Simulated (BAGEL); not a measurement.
**C2H6AlN (Al(NCMe)H3) at HF/STO-3G (density fitting with qzvpp-jkfit)**

What is the vertical ionisation energy of C2H6AlN (Al(NCMe)H3) at HF/STO-3G (density fitting with qzvpp-jkfit)? 

The results are computed with BAGEL 1.2.2.

2 further runs of the same task are left out: 1 that didn't finish, 1 set aside as unsound or not needed. Runs told in other sessions of the task aren't counted.

**1. The structure to begin with**

C2H6AlN: 10 atoms, total charge 0, spin state singlet. As SMILES, `[H][Al]([H])([H])<-[N]#CC`. The shape comes from GFN2-xTB, which is rough for such elements, and wasn't checked as a minimum.

Bond lengths: Al1–N2 1.985 Å, N2–C3 1.145 Å, C3–C4 1.423 Å, C4–H5 1.090 Å, C4–H6 1.090 Å, C4–H7 1.090 Å, Al1–H8 1.570 Å, Al1–H9 1.569 Å, Al1–H10 1.569 Å. Some angles: Al1–N2–C3 178.2°, N2–C3–C4 179.8°, N2–Al1–H8 97.4°, N2–Al1–H9 97.8°, N2–Al1–H10 97.7°, C3–C4–H5 109.5°, C3–C4–H6 109.5°, C3–C4–H7 109.5°, H8–Al1–H9 118.2°, H8–Al1–H10 118.2°.

**2. A single-point energy at HF/STO-3G (density fitting with qzvpp-jkfit)**

File job.json:

```json
{ "bagel" : [

{
  "title" : "molecule",
  "basis" : "sto-3g",
  "df_basis" : "qzvpp-jkfit",
  "angstrom" : true,
  "geometry" : [
    { "atom" : "Al", "xyz" : [       0.000310,       0.006500,      -2.379560 ] },
    { "atom" : "N", "xyz" : [      -0.030830,       0.004850,      -0.394340 ] },
    { "atom" : "C", "xyz" : [      -0.013770,       0.000190,       0.750820 ] },
    { "atom" : "C", "xyz" : [       0.003440,      -0.006390,       2.173660 ] },
    { "atom" : "H", "xyz" : [      -1.019040,      -0.040950,       2.550250 ] },
    { "atom" : "H", "xyz" : [       0.493030,       0.897730,       2.535930 ] },
    { "atom" : "H", "xyz" : [       0.549840,      -0.881010,       2.526910 ] },
    { "atom" : "H", "xyz" : [       1.560420,       0.007590,      -2.557000 ] },
    { "atom" : "H", "xyz" : [      -0.772820,       1.352910,      -2.602760 ] },
    { "atom" : "H", "xyz" : [      -0.770580,      -1.341420,      -2.603900 ] }
  ]
},

{
  "title" : "hf"
},

{
  "title" : "print",
  "file" : "orbitals.molden",
  "orbitals" : true
}

]}
```

Run with:

```sh
$ BAGEL_NUM_THREADS=1 BAGEL job.json > job.out
```

What it wrote:

```text
* using 1 threads per process

  ===============================================================
  ===============================================================

  *** Geometry ***

  { "atom" : "Al", "xyz" : [      0.000586,      0.012283,     -4.496717 ] },
  { "atom" : "N", "xyz" : [     -0.058260,      0.009165,     -0.745195 ] },
  { "atom" : "C", "xyz" : [     -0.026022,      0.000359,      1.418844 ] },
  { "atom" : "C", "xyz" : [      0.006501,     -0.012075,      4.107622 ] },
  { "atom" : "H", "xyz" : [     -1.925707,     -0.077384,      4.819274 ] },
  { "atom" : "H", "xyz" : [      0.931692,      1.696464,      4.792213 ] },
  { "atom" : "H", "xyz" : [      1.039047,     -1.664868,      4.775168 ] },
  { "atom" : "H", "xyz" : [      2.948766,      0.014343,     -4.832030 ] },
  { "atom" : "H", "xyz" : [     -1.460418,      2.556629,     -4.918504 ] },
  { "atom" : "H", "xyz" : [     -1.456185,     -2.534916,     -4.920658 ] },

  Number of auxiliary basis functions:      463

  Since a DF basis is specified, we compute 2- and 3-index integrals:
    o Being stored without compression. Storage requirement is 0.003 GB

  Number of basis functions:       30
  Number of electrons      :       38

    * METHOD: MOLECULE                             0.16

  *** RHF ***

  === Nuclear Repulsion ===
   133.1234255562

      * DIIS with orbital gradients will be used.

  === RHF iteration (sto-3g) ===
      0       -370.92208310          0.01988128           0.02
      1       -370.97542169          0.01646879           0.02
      2       -371.02370943          0.00191112           0.02
      3       -371.02507609          0.00026528           0.02
      4       -371.02511387          0.00006558           0.02
      5       -371.02511625          0.00001366           0.02
      6       -371.02511635          0.00000133           0.02
      7       -371.02511635          0.00000031           0.02
      8       -371.02511635          0.00000013           0.02
      9       -371.02511635          0.00000004           0.02
     10       -371.02511635          0.00000001           0.02
     11       -371.02511635          0.00000001           0.02
    * SCF iteration converged.

    * Permanent dipole moment:
           (    0.002832,     0.006915,    -2.760682) a.u.

    * METHOD: HF                                   0.32

    * METHOD: PRINT                                0.00

  ===============================================================
```

Run time: 0.64 s. Hardware: 1 thread of Arm Neoverse V2, shared host.

**3. The doublet cation at the same level**

File calc.json:

```json
{ "bagel": [

{
  "title": "molecule",
  "basis": "sto-3g",
  "df_basis": "qzvpp-jkfit",
  "angstrom": "true",
  "geometry": [
    { "atom": "Al", "xyz": [    0.000310,    0.006500,   -2.379560 ] },
    { "atom": "N", "xyz": [   -0.030830,    0.004850,   -0.394340 ] },
    { "atom": "C", "xyz": [   -0.013770,    0.000190,    0.750820 ] },
    { "atom": "C", "xyz": [    0.003440,   -0.006390,    2.173660 ] },
    { "atom": "H", "xyz": [   -1.019040,   -0.040950,    2.550250 ] },
    { "atom": "H", "xyz": [    0.493030,    0.897730,    2.535930 ] },
    { "atom": "H", "xyz": [    0.549840,   -0.881010,    2.526910 ] },
    { "atom": "H", "xyz": [    1.560420,    0.007590,   -2.557000 ] },
    { "atom": "H", "xyz": [   -0.772820,    1.352910,   -2.602760 ] },
    { "atom": "H", "xyz": [   -0.770580,   -1.341420,   -2.603900 ] }
  ]
},
{
  "title": "uhf",
  "charge": 1,
  "nopen": 1
},
{
  "title": "print",
  "file": "orbitals.molden",
  "orbitals": "true"
}

]}
```

Run with:

```sh
$ BAGEL_NUM_THREADS=1 BAGEL calc.json > calc.out
```

What it wrote:

```text
* using 1 threads per process

  ===============================================================
  ===============================================================

  *** Geometry ***

  { "atom" : "Al", "xyz" : [      0.000586,      0.012283,     -4.496717 ] },
  { "atom" : "N", "xyz" : [     -0.058260,      0.009165,     -0.745195 ] },
  { "atom" : "C", "xyz" : [     -0.026022,      0.000359,      1.418844 ] },
  { "atom" : "C", "xyz" : [      0.006501,     -0.012075,      4.107622 ] },
  { "atom" : "H", "xyz" : [     -1.925707,     -0.077384,      4.819274 ] },
  { "atom" : "H", "xyz" : [      0.931692,      1.696464,      4.792213 ] },
  { "atom" : "H", "xyz" : [      1.039047,     -1.664868,      4.775168 ] },
  { "atom" : "H", "xyz" : [      2.948766,      0.014343,     -4.832030 ] },
  { "atom" : "H", "xyz" : [     -1.460418,      2.556629,     -4.918504 ] },
  { "atom" : "H", "xyz" : [     -1.456185,     -2.534916,     -4.920658 ] },

  Number of auxiliary basis functions:      463

  Since a DF basis is specified, we compute 2- and 3-index integrals:
    o Being stored without compression. Storage requirement is 0.003 GB

  Number of basis functions:       30
  Number of electrons      :       38

    * METHOD: MOLECULE                             0.16

  *** Open-shell HF ***

  === Nuclear Repulsion ===
   133.1234255562

      * DIIS with orbital gradients will be used.

  === UHF iteration (sto-3g) ===
      0       -370.66425104          0.03544057           0.04
      1       -370.73561375          0.02576267           0.04
      2       -370.75020194          0.02148061           0.04
      3       -370.77221909          0.00201160           0.04
      4       -370.77376105          0.00078489           0.04
      5       -370.77400952          0.00032327           0.04
      6       -370.77406102          0.00011811           0.04
      7       -370.77407508          0.00005539           0.04
      8       -370.77408238          0.00003639           0.04
      9       -370.77408505          0.00003323           0.04
[... 40 lines of this table left out ...]
     50       -370.77405883          0.00000001           0.04
     51       -370.77405883          0.00000001           0.04
     52       -370.77405883          0.00000001           0.04
     53       -370.77405883          0.00000001           0.04
    * SCF iteration converged.

    * S^2 (UHF) is 0.7757

    * Permanent dipole moment:
           (   -0.997233,    -0.007717,     0.456944) a.u.

    * METHOD: UHF                                  2.23

    * METHOD: PRINT                                0.00

  ===============================================================
```

Run time: 2.6 s. Hardware: 1 thread of Arm Neoverse V2, shared host.

**4. Outcome**

Level: HF/STO-3G (density fitting with qzvpp-jkfit).

| quantity | value |
| --- | --- |
| singlet C2H6AlN: total energy | -371.02512 Eh |
| singlet C2H6AlN: dipole moment | 7.02 D |
| singlet C2H6AlN: HOMO energy | -7.67 eV |
| singlet C2H6AlN: LUMO energy | 7.45 eV |
| singlet C2H6AlN: HOMO–LUMO gap | 15.12 eV |
| doublet cation: total energy | -370.77406 Eh |
| doublet cation: ⟨S²⟩ | 0.776 |
| vertical ionisation energy (to the doublet cation) | 6.832 eV |

**Reading.** Removing an electron at fixed nuclei costs 6.83 eV (659 kJ/mol). The negative HOMO energy of the first species, 7.67 eV, lies 0.84 eV above that difference. In a minimal basis such a difference can be off by several eV, whatever the method.
